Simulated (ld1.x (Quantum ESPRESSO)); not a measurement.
# Cadmium: generating and testing a TM potential

Task: generate the file, and judge it by its errors in other configurations, its logarithmic derivatives, its ghosts and its cutoff.

Method: ld1.x (Quantum ESPRESSO) 7.5, LDA (PW92), scalar-relativistic.

### Step 1. The design

Typed settings, in words:

```
element                 : cadmium (Cd, Z = 48)
type                    : norm-conserving Troullier–Martins (Kleinman–Bylander form)
frozen core             : [Kr]
valence charge          : 12
reference configuration : 4d10 5s2 5p0
partial waves           : 5s (bound): rc 2.00 bohr; 5p (bound, empty): rc 2.80 bohr; 4d (bound): rc 1.00 bohr
local potential         : the d channel
core correction         : Bessel-smoothed model core inside 0.95 bohr
```

The nodes and maxima of the atom's own shells, from an earlier all-electron run, set the scale for the radii.

All-electron outer shells of the reference configuration (LDA (PW92), scalar-relativistic, ld1.x):

| shell | level (eV) | outermost node (bohr) | outermost maximum (bohr) |
| --- | --- | --- | --- |
| 4s | -105.84 | 0.43 | 0.79 |
| 4p | -66.99 | 0.43 | 0.84 |
| 4d | -11.90 | 0.42 | 0.98 |
| 5s | -5.96 | 1.07 | 2.32 |
| 5p | -1.33 | 1.20 | 3.25 |

### Step 2. The generation run

Cd.in reads:

```
 &input
   title='Cd', zed=48., rel=1, dft='PW', iswitch=3,
   config='[Kr] 4d10 5s2 5p0',
   nld=3, rlderiv=3.05, eminld=-3.0, emaxld=5.0, deld=0.02
 /
 &inputp
   pseudotype=2, tm=.true., lloc=2,
   nlcc=.true., new_core_ps=.true., rcore=0.95,
   file_pseudopw='Cd.UPF', file_wfcaegen='ae.wfc', file_wfcncgen='nc.wfc', file_beta='beta', file_chi='chi'
 /
3
5S  1  0   2.00   0.00  2.00  2.00  0.0
5P  2  1   0.00   0.00  2.80  2.80  0.0
4D  3  2  10.00   0.00  1.00  1.00  0.0
 &test
   configts(1)='4d10 5s2 5p0'
 /
```

The run is started by

```sh
ld1.x < Cd.in > Cd.out
```

The output, Cd.out (without the banner and most projector matrices):

```text
     Program LD1 v.7.5
     --------------------------- All-electron run ----------------------------

     Cd
     scalar relativistic calculation

     atomic number is 48.00
     dft =PW   lsd =0 sic =0 latt =0  beta=0.20 tr2=1.0E-14
     Exchange-correlation= PW
                           (   1   4   0   0   0   0   0)
     mesh =1239 r(mesh) =  99.86297 a.u. xmin = -7.00 dx = 0.01250
     1 Ry =  13.60569312 eV, c = 137.03599908

     n l     nl                  e(Ry)          e(Ha)          e(eV)
     1 0     1S 1( 2.00)     -1947.2309      -973.6155    -26493.4263
     2 0     2S 1( 2.00)      -289.1565      -144.5783     -3934.1749
     2 1     2P 1( 6.00)      -259.6245      -129.8122     -3532.3707
     3 0     3S 1( 2.00)       -53.8558       -26.9279      -732.7459
     3 1     3P 1( 6.00)       -44.1678       -22.0839      -600.9339
     4 0     4S 1( 2.00)        -7.7794        -3.8897      -105.8447
     4 1     4P 1( 6.00)        -4.9236        -2.4618       -66.9889
     3 2     3D 1(10.00)       -28.9583       -14.4792      -393.9978
     4 2     4D 1(10.00)        -0.8745        -0.4373       -11.8986
     5 0     5S 1( 2.00)        -0.4377        -0.2188        -5.9551
     5 1     5P 1( 0.00)        -0.0974        -0.0487        -1.3257

     final scf error:  2.4E-15 reached in  26 iterations

     Etot =  -11179.222207 Ry,   -5589.611104 Ha, -152101.066705 eV

     Ekin =   11629.846639 Ry,    5814.923319 Ha,  158232.124437 eV
     Encl =  -27039.616943 Ry,  -13519.808471 Ha, -367892.730286 eV
     Eh   =    4528.955143 Ry,    2264.477571 Ha,   61619.573839 eV
     Exc  =    -298.407046 Ry,    -149.203523 Ha,   -4060.034694 eV

     normalization and overlap integrals

     s(1S/1S) =  1.000000  <r> =   0.0304  <r2> =    0.0013  r(max) =   0.0198
     s(2S/2S) =  1.000000  <r> =   0.1318  <r2> =    0.0205  r(max) =   0.1112
     s(2P/2P) =  1.000000  <r> =   0.1149  <r2> =    0.0161  r(max) =   0.0888
     s(3S/3S) =  1.000000  <r> =   0.3590  <r2> =    0.1474  r(max) =   0.3259
     s(3P/3P) =  1.000000  <r> =   0.3576  <r2> =    0.1484  r(max) =   0.3178
     s(4S/4S) =  1.000000  <r> =   0.8785  <r2> =    0.8751  r(max) =   0.7916
     s(4P/4P) =  1.000000  <r> =   0.9598  <r2> =    1.0568  r(max) =   0.8427
     s(3D/3D) =  1.000000  <r> =   0.3350  <r2> =    0.1335  r(max) =   0.2668
     s(4D/4D) =  1.000000  <r> =   1.2923  <r2> =    2.0439  r(max) =   0.9790
     s(5S/5S) =  1.000000  <r> =   2.8669  <r2> =    9.5132  r(max) =   2.3194
     s(5P/5P) =  1.000000  <r> =   4.3464  <r2> =   22.7000  r(max) =   3.2505

     ------------------------ End of All-electron run ------------------------

     --------------------- Generating NC pseudopotential ---------------------

      Generating local pot.: lloc=2, matching radius rcloc =   1.0000

      Computing core charge for nlcc:

       r > 0.95 : true rho core
      Core charge pseudized with two Bessel functions
      Integrated core pseudo-charge :  11.72

      Wfc   5S  rcut= 2.021  Using Troullier-Martins method

      Wfc   5P  rcut= 2.798  Using Troullier-Martins method

     ------------------- End of pseudopotential generation -------------------

     [... the all-electron block is printed once more ...]


     Computing logarithmic derivative in   3.03457
     Computing logarithmic derivative in   3.03457
     Computing the partial wave expansion
     R is outside the sphere for l=    0 j= 0.00
     R is outside the sphere for l=    1 j= 0.00
       no projector for channel:   2

     ---------------------- Testing the pseudopotential ----------------------

     Cd
     scalar relativistic calculation

     atomic number is 48.00   valence charge is 12.00
     dft =PW   lsd =0 sic =0 latt =0  beta=0.20 tr2=1.0E-14
     mesh =1239 r(mesh) =  99.86297 xmin = -7.00 dx = 0.01250

     n l     nl             e AE (Ry)        e PS (Ry)    De AE-PS (Ry)
     3 2     4D   1(10.00)       -0.87453       -0.87447       -0.00006
     1 0     5S   1( 2.00)       -0.43769       -0.43769        0.00000
     2 1     5P   1( 0.00)       -0.09743       -0.09743       -0.00000

     eps = 6.7E-15  iter = 16

     Etot =  -11179.222207 Ry,   -5589.611104 Ha, -152101.066705 eV
     Etotps =  -116.606031 Ry,     -58.303016 Ha,   -1586.505874 eV

     Ekin =      78.223246 Ry,      39.111623 Ha,    1064.281479 eV
     Encl =    -241.912446 Ry,    -120.956223 Ha,   -3291.386507 eV
     Ehrt =      87.055527 Ry,      43.527764 Ha,    1184.450785 eV
     Ecxc =     -41.061638 Ry,     -20.530819 Ha,    -558.672049 eV
     (Ecc =     -22.059590 Ry,     -11.029795 Ha,    -300.136012 eV)
     Epseu=       1.089281 Ry,       0.544640 Ha,      14.820417 eV

     ---------------------- End of pseudopotential test ----------------------
```

Run time: 1.5 s. Hardware: 1 thread of Neoverse-V2, shared host. (Generation and the later configuration tests together.)

Partial waves on a coarse radial grid (AE all-electron, PS pseudo):

| r (bohr) | 5s AE | 5s PS |
| --- | --- | --- |
| 0.140 | -0.0335 | 0.0162 |
| 0.280 | 0.1871 | 0.0337 |
| 0.420 | -0.0126 | 0.0537 |
| 0.560 | -0.2296 | 0.0778 |
| 0.700 | -0.2948 | 0.1076 |
| 0.840 | -0.2291 | 0.1448 |
| 0.980 | -0.0943 | 0.1910 |
| 1.120 | 0.0611 | 0.2470 |
| 1.260 | 0.2093 | 0.3124 |
| 1.400 | 0.3373 | 0.3841 |
| 1.540 | 0.4410 | 0.4570 |
| 1.680 | 0.5207 | 0.5241 |
| 1.820 | 0.5786 | 0.5789 |
| 1.960 | 0.6179 | 0.6179 |
| 2.100 | 0.6417 | 0.6417 |
| 2.240 | 0.6526 | 0.6526 |
| 2.380 | 0.6534 | 0.6534 |
| 2.520 | 0.6462 | 0.6462 |
| 2.660 | 0.6327 | 0.6327 |
| 2.800 | 0.6145 | 0.6145 |
| 2.940 | 0.5928 | 0.5928 |
| 3.080 | 0.5687 | 0.5687 |
| 3.220 | 0.5429 | 0.5429 |
| 3.360 | 0.5161 | 0.5161 |
| 3.500 | 0.4888 | 0.4888 |
| 3.640 | 0.4615 | 0.4615 |

### Step 3. Testing the new file in other configurations

Cd.test.in reads:

```
 &input
   title='Cd', zed=48., rel=1, dft='PW', iswitch=2,
   config='[Kr] 4d10 5s2 5p0'
 /
 &test
   file_pseudo='Cd.UPF', nconf=10,
   configts(1)='4d10 5s2 5p0',
   configts(2)='4d10 5s1 5p0',
   configts(3)='4d10 5s0 5p0',
   configts(4)='4d9 5s0 5p0',
   configts(5)='4d9 5s2 5p1',
   configts(6)='4d10 5s1 5p1',
   configts(7)='4d10 5s0 5p2',
   configts(8)='4d9 5s2 5p0',
   configts(9)='4d10 5s1 5p0', lsdts(9)=1,
   configts(10)='4d9 5s0 5p0', lsdts(10)=1
 /
```

The run is started by

```sh
ld1.x < Cd.test.in > Cd.test.out
```

Cd.test.out, the pseudopotential blocks, each with the warnings that came before it:

```text
     ---------------------- Testing the pseudopotential ----------------------

     Cd
     scalar relativistic calculation

     atomic number is 48.00   valence charge is 12.00
     dft =PW   lsd =0 sic =0 latt =0  beta=0.20 tr2=1.0E-14
     mesh =1239 r(mesh) =  99.86297 xmin = -7.00 dx = 0.01250

     n l     nl             e AE (Ry)        e PS (Ry)    De AE-PS (Ry)
     3 2     4D   1(10.00)       -0.87453       -0.87447       -0.00006
     1 0     5S   1( 2.00)       -0.43769       -0.43769        0.00000
     2 1     5P   1( 0.00)       -0.09743       -0.09743       -0.00000

     eps = 6.7E-15  iter = 16

     Etot =  -11179.222207 Ry,   -5589.611104 Ha, -152101.066704 eV
     Etotps =  -116.606031 Ry,     -58.303016 Ha,   -1586.505875 eV

     Ekin =      78.223246 Ry,      39.111623 Ha,    1064.281478 eV
     Encl =    -241.912446 Ry,    -120.956223 Ha,   -3291.386507 eV
     Ehrt =      87.055527 Ry,      43.527764 Ha,    1184.450785 eV
     Ecxc =     -41.061638 Ry,     -20.530819 Ha,    -558.672049 eV
     (Ecc =     -22.059590 Ry,     -11.029795 Ha,    -300.136012 eV)
     Epseu=       1.089281 Ry,       0.544640 Ha,      14.820417 eV

     ---------------------- End of pseudopotential test ----------------------

     ---------------------- Testing the pseudopotential ----------------------

     Cd
     [...]
     n l     nl             e AE (Ry)        e PS (Ry)    De AE-PS (Ry)
     3 2     4D   1(10.00)       -1.52490       -1.52200       -0.00290
     1 0     5S   1( 1.00)       -0.98867       -0.98958        0.00091
     2 1     5P   1( 0.00)       -0.55934       -0.56002        0.00069

     eps = 1.3E-15  iter = 11

     Etot =  -11178.515017 Ry,   -5589.257509 Ha, -152091.444898 eV
     Etotps =  -115.898382 Ry,     -57.949191 Ha,   -1576.877816 eV
     dEtot_ae =       0.707190 Ry
     dEtot_ps =       0.707649 Ry,   Delta E=      -0.000460 Ry

     [...]
     ---------------------- End of pseudopotential test ----------------------

     Warning: n=2, l=1 expected 0 nodes, found 1
     ---------------------- Testing the pseudopotential ----------------------

     Cd
     [...]
     n l     nl             e AE (Ry)        e PS (Ry)    De AE-PS (Ry)
     3 2     4D   1(10.00)       -2.25716       -2.25224       -0.00491
     1 0     5S   1( 0.00)       -1.59135       -1.59561        0.00426
     2 1     5P   1( 0.00)       -1.08191       -1.19424        0.11232  !

     eps = 5.1E-15  iter = 10

     Etot =  -11177.227755 Ry,   -5588.613878 Ha, -152073.930805 eV
     Etotps =  -114.608657 Ry,     -57.304328 Ha,   -1559.330211 eV
     dEtot_ae =       1.994452 Ry
     dEtot_ps =       1.997374 Ry,   Delta E=      -0.002923 Ry

     [...]
     ---------------------- End of pseudopotential test ----------------------

     Warning: n=1, l=0 expected 0 nodes, found 1
     ---------------------- Testing the pseudopotential ----------------------

     Cd
     [...]
     n l     nl             e AE (Ry)        e PS (Ry)    De AE-PS (Ry)
     3 2     4D   1( 9.00)       -3.38539       -3.39410        0.00872  !
     1 0     5S   1( 0.00)       -2.39472       -2.40536        0.01064  !
     2 1     5P   1( 0.00)       -1.78761       -1.78761        0.00000

     eps = 1.8E-15  iter = 15

     Etot =  -11174.415625 Ry,   -5587.207812 Ha, -152035.669818 eV
     Etotps =  -111.795181 Ry,     -55.897590 Ha,   -1521.050921 eV
     dEtot_ae =       4.806582 Ry
     dEtot_ps =       4.810850 Ry,   Delta E=      -0.004268 Ry

     [...]
     ---------------------- End of pseudopotential test ----------------------

     BEWARE! Errors in PS-KS equations
     ---------------------- Testing the pseudopotential ----------------------

     Cd
     [...]
     n l     nl             e AE (Ry)        e PS (Ry)    De AE-PS (Ry)
     3 2     4D   1( 9.00)       -1.27583       -1.82803        0.55220  !
     1 0     5S   1( 2.00)       -0.60699       -1.09554        0.48855  !
     2 1     5P   1( 1.00)       -0.19840       -0.19840        0.00000

     eps = 8.3E-15  iter = 35

     Etot =  -11178.295876 Ry,   -5589.147938 Ha, -152088.463323 eV
     Etotps =  -115.466263 Ry,     -57.733131 Ha,   -1570.998538 eV
     dEtot_ae =       0.926331 Ry
     dEtot_ps =       1.139768 Ry,   Delta E=      -0.213437 Ry

     [...]
     ---------------------- End of pseudopotential test ----------------------

     ---------------------- Testing the pseudopotential ----------------------

     Cd
     [...]
     n l     nl             e AE (Ry)        e PS (Ry)    De AE-PS (Ry)
     3 2     4D   1(10.00)       -1.01338       -1.01261       -0.00077
     1 0     5S   1( 1.00)       -0.53047       -0.53069        0.00022
     2 1     5P   1( 1.00)       -0.16577       -0.16578        0.00001

     eps = 8.0E-15  iter = 15

     Etot =  -11178.870254 Ry,   -5589.435127 Ha, -152096.278134 eV
     Etotps =  -116.253929 Ry,     -58.126964 Ha,   -1581.715276 eV
     dEtot_ae =       0.351953 Ry
     dEtot_ps =       0.352102 Ry,   Delta E=      -0.000149 Ry

     [...]
     ---------------------- End of pseudopotential test ----------------------

     ---------------------- Testing the pseudopotential ----------------------

     Cd
     [...]
     n l     nl             e AE (Ry)        e PS (Ry)    De AE-PS (Ry)
     3 2     4D   1(10.00)       -1.13022       -1.12937       -0.00085
     1 0     5S   1( 0.00)       -0.60429       -0.60477        0.00048
     2 1     5P   1( 2.00)       -0.21632       -0.21633        0.00002

     eps = 8.4E-15  iter =  8

     Etot =  -11178.493681 Ry,   -5589.246840 Ha, -152091.154595 eV
     Etotps =  -115.876980 Ry,     -57.938490 Ha,   -1576.586635 eV
     dEtot_ae =       0.728527 Ry
     dEtot_ps =       0.729051 Ry,   Delta E=      -0.000524 Ry

     [...]
     ---------------------- End of pseudopotential test ----------------------

     ---------------------- Testing the pseudopotential ----------------------

     Cd
     [...]
     n l     nl             e AE (Ry)        e PS (Ry)    De AE-PS (Ry)
     3 2     4D   1( 9.00)       -1.81938       -1.82803        0.00865  !
     1 0     5S   1( 2.00)       -1.09880       -1.09554       -0.00326
     2 1     5P   1( 0.00)       -0.63185       -0.63185        0.00000

     eps = 7.1E-15  iter =  9

     Etot =  -11177.888230 Ry,   -5588.944115 Ha, -152082.917016 eV
     Etotps =  -115.267866 Ry,     -57.633933 Ha,   -1568.299211 eV
     dEtot_ae =       1.333978 Ry
     dEtot_ps =       1.338165 Ry,   Delta E=      -0.004188 Ry

     [...]
     ---------------------- End of pseudopotential test ----------------------

     ---------------------- Testing the pseudopotential ----------------------

     Cd
     [...]
     n l     nl             e AE (Ry)        e PS (Ry)    De AE-PS (Ry)
     3 2     4D   1( 5.00)       -1.53062       -1.52820       -0.00242
     1 0     5S   1( 1.00)       -1.01441       -1.01539        0.00098
     2 1     5P   1( 0.00)       -0.58205       -0.58292        0.00087
     3 2     4D   2( 5.00)       -1.51420       -1.51109       -0.00311
     1 0     5S   2( 0.00)       -0.95378       -0.95485        0.00107
     2 1     5P   2( 0.00)       -0.52721       -0.52789        0.00068

     eps = 6.6E-15  iter = 11

     Etot =  -11178.529981 Ry,   -5589.264990 Ha, -152091.648486 eV
     Etotps =  -115.913327 Ry,     -57.956663 Ha,   -1577.081149 eV
     dEtot_ae =       0.692226 Ry
     dEtot_ps =       0.692705 Ry,   Delta E=      -0.000478 Ry

     [...]
     ---------------------- End of pseudopotential test ----------------------

     ---------------------- Testing the pseudopotential ----------------------

     Cd
     [...]
     n l     nl             e AE (Ry)        e PS (Ry)    De AE-PS (Ry)
     3 2     4D   1( 5.00)       -3.41122       -3.42068        0.00947  !
     1 0     5S   1( 0.00)       -2.40618       -2.40618        0.00000
     2 1     5P   1( 0.00)       -1.79575       -1.79575        0.00000
     3 2     4D   2( 4.00)       -3.35756       -3.36536        0.00781  !
     1 0     5S   2( 0.00)       -2.38234       -2.38800        0.00566  !
     2 1     5P   2( 0.00)       -1.77880       -1.77880        0.00000

     eps = 3.2E-15  iter = 15

     Etot =  -11174.429032 Ry,   -5587.214516 Ha, -152035.852241 eV
     Etotps =  -111.809007 Ry,     -55.904504 Ha,   -1521.239043 eV
     dEtot_ae =       4.793175 Ry
     dEtot_ps =       4.797024 Ry,   Delta E=      -0.003849 Ry

     [...]
     ---------------------- End of pseudopotential test ----------------------
```

1 test gave no usable energy difference (4d9 5s2 5p1).

Excitation and ionisation energies from 4d10 5s2 5p0, with the error of the potential. Spin-polarised rows fill open shells by Hund's rule and count from the unpolarised reference. A star marks tests that logged a warning.

| valence configuration | charge | ΔE all-electron (eV) | error AE − PS (meV) |
| --- | --- | --- | --- |
| 4d10 5s1 5p0 | +1 | 9.622 | -6.3 |
| 4d10 5s0 5p0 * | +2 | 27.136 | -40 |
| 4d9 5s0 5p0 * | +3 | 65.397 | -58 |
| 4d10 5s1 5p1 | 0 | 4.789 | -2.0 |
| 4d10 5s0 5p2 | 0 | 9.912 | -7.1 |
| 4d9 5s2 5p0 | +1 | 18.150 | -57 |
| 4d10 5s1 5p0 (spin-polarised) | +1 | 9.418 | -6.5 |
| 4d9 5s0 5p0 (spin-polarised) | +3 | 65.214 | -52 |

### Step 4. Logarithmic derivatives

Taken from the files of the generation run. The phase is arctan(r·u′/u) with u = r·R, unwrapped, with energies in Ry. A pole is an energy at which the radial function vanishes at the test radius. The pseudo phase is shifted by a multiple of π to meet the all-electron one at the reference energy. Levels narrower than the energy grid can be missing from the poles. The last column is the largest difference on the grid between −1 and +1 Ry.

| channel | radius (bohr) | reference (Ry) | poles AE | poles PS | window around the reference with phases within 0.05 rad (Ry) | largest difference near zero (rad) |
| --- | --- | --- | --- | --- | --- | --- |
| s | 3.04 | -0.44 | 0.54 | 0.52, 3.88 | below 1.7 | 0.010 |
| p | 3.04 | -0.10 | 1.52 | 1.46 | below 2.7 | 0.005 |
| d | 3.04 | -0.87 | -0.81, 3.35 | -0.81, 3.34 | the whole range | 0.001 |

Phases (rad) along the scan:

| E (Ry) | s AE | s PS | p AE | p PS |
| --- | --- | --- | --- | --- |
| -3.00 | 1.351 | 1.351 | 1.367 | 1.366 |
| -2.52 | 1.322 | 1.321 | 1.345 | 1.344 |
| -2.04 | 1.276 | 1.275 | 1.313 | 1.313 |
| -1.56 | 1.192 | 1.190 | 1.266 | 1.265 |
| -1.08 | 0.975 | 0.973 | 1.182 | 1.181 |
| -0.60 | -0.110 | -0.112 | 0.989 | 0.989 |
| -0.12 | -1.283 | -1.285 | 0.265 | 0.265 |
| 0.36 | -1.524 | -1.528 | -1.038 | -1.041 |
| 0.84 | -1.629 | -1.639 | -1.402 | -1.407 |
| 1.32 | -1.706 | -1.730 | -1.535 | -1.543 |
| 1.80 | -1.792 | -1.862 | -1.614 | -1.627 |
| 2.28 | -1.927 | -2.262 | -1.679 | -1.704 |
| 2.76 | -2.255 | -4.024 | -1.750 | -1.807 |
| 3.24 | -3.359 | -4.534 | -1.858 | -2.035 |
| 3.72 | -4.211 | -4.679 | -2.095 | -3.081 |
| 4.20 | -4.454 | -4.774 | -2.955 | -4.265 |
| 4.68 | -4.558 | -4.886 | -4.105 | -4.513 |

### Step 5. Plane-wave convergence, by spherical Bessel functions

A separate test, outside the generator: the pseudo-atom's Hamiltonian at the reference potential is diagonalised in spherical Bessel functions j_l(qr) that vanish at 20 bohr, with q² up to the cutoff.

All-electron valence levels (Ry): 5s -0.4377, 5p -0.0974, 4d -0.8745. The lowest levels of each channel (Ry) by cutoff; the last column sums, over occupied levels, occupation times the distance from the level at 400 Ry. A positive value at high cutoff is not a bound level.

| cutoff (Ry) | s #1 | s #2 | p #1 | p #2 | d #1 | f #1 | Σ f·Δε (mRy) |
| --- | --- | --- | --- | --- | --- | --- | --- |
| 8 | -2.8384 | -0.4315 | -0.0968 | 0.0508 | 0.0580 | 0.1142 | 9336.7 |
| 15 | -8.1115 | -0.4342 | -0.0979 | 0.0507 | -0.0273 | 0.1142 | 8478.1 |
| 25 | -11.8335 | -0.4374 | -2.3251 | -0.0974 | -0.3829 | 0.1142 | 4916.1 |
| 40 | -13.3494 | -0.4376 | -3.7369 | -0.0974 | -0.7378 | 0.1142 | 1366.6 |
| 60 | -13.6573 | -0.4377 | -4.2492 | -0.0974 | -0.8511 | 0.1142 | 233.9 |
| 90 | -13.6963 | -0.4377 | -4.3501 | -0.0974 | -0.8723 | 0.1142 | 21.8 |
| 110 | -13.6966 | -0.4377 | -4.3560 | -0.0974 | -0.8738 | 0.1142 | 6.3 |
| 120 | -13.6966 | -0.4377 | -4.3564 | -0.0974 | -0.8741 | 0.1142 | 3.3 |
| 140 | -13.6968 | -0.4377 | -4.3565 | -0.0974 | -0.8744 | 0.1142 | 1.0 |
| 180 | -13.6974 | -0.4377 | -4.3566 | -0.0974 | -0.8744 | 0.1142 | 0.5 |
| 400 | -13.6977 | -0.4377 | -4.3568 | -0.0974 | -0.8745 | 0.1142 | 0.0 |

The sum stays within 10 mRy from 110 Ry and within 1 mRy from 140 Ry. The sum leaves out empty levels, which can need more. Ghost test: ghost states, bound below the all-electron valence or empty levels of the same l: s at -186.4 eV, p at -59.3 eV.

### Step 6. What came out

```
                                                quantity                                                                       value
               cutoffs for 10 and 1 mRy, occupied levels                                                           110 Ry and 140 Ry
                                            bound ghosts                                             s at -186.37 eV, p at -59.28 eV
         largest test error (AE − PS), unpolarised tests  -58 meV, for 4d9 5s0 5p0 (one of 3 tests with a warning) (1 test unsolved)
largest phase difference near zero energy, channels read                                                                   0.010 rad
```

What this shows: A bound ghost (s, p) makes it unfit for use: electrons can fall into a state that the atom doesn't have. By total energies transferability is fair where solved: the largest error is 58 meV on 65.4 eV, for 4d9 5s0 5p0. That test lies far up in energy; among those under 40 eV, nearer to bonding, the largest error is 57 meV. Of the tests 1 gave no usable energy difference, which is a warning in itself. By its cutoff, 110 Ry for the looser tolerance, it is hard. The slowest occupied level is 4d: taken alone it needs 110 Ry to come within 1 mRy, against 21 Ry for 5s. Near zero energy the phases of the channels with partial waves agree within 0.010 rad. These are tests on the free atom; a crystal test is still owed.
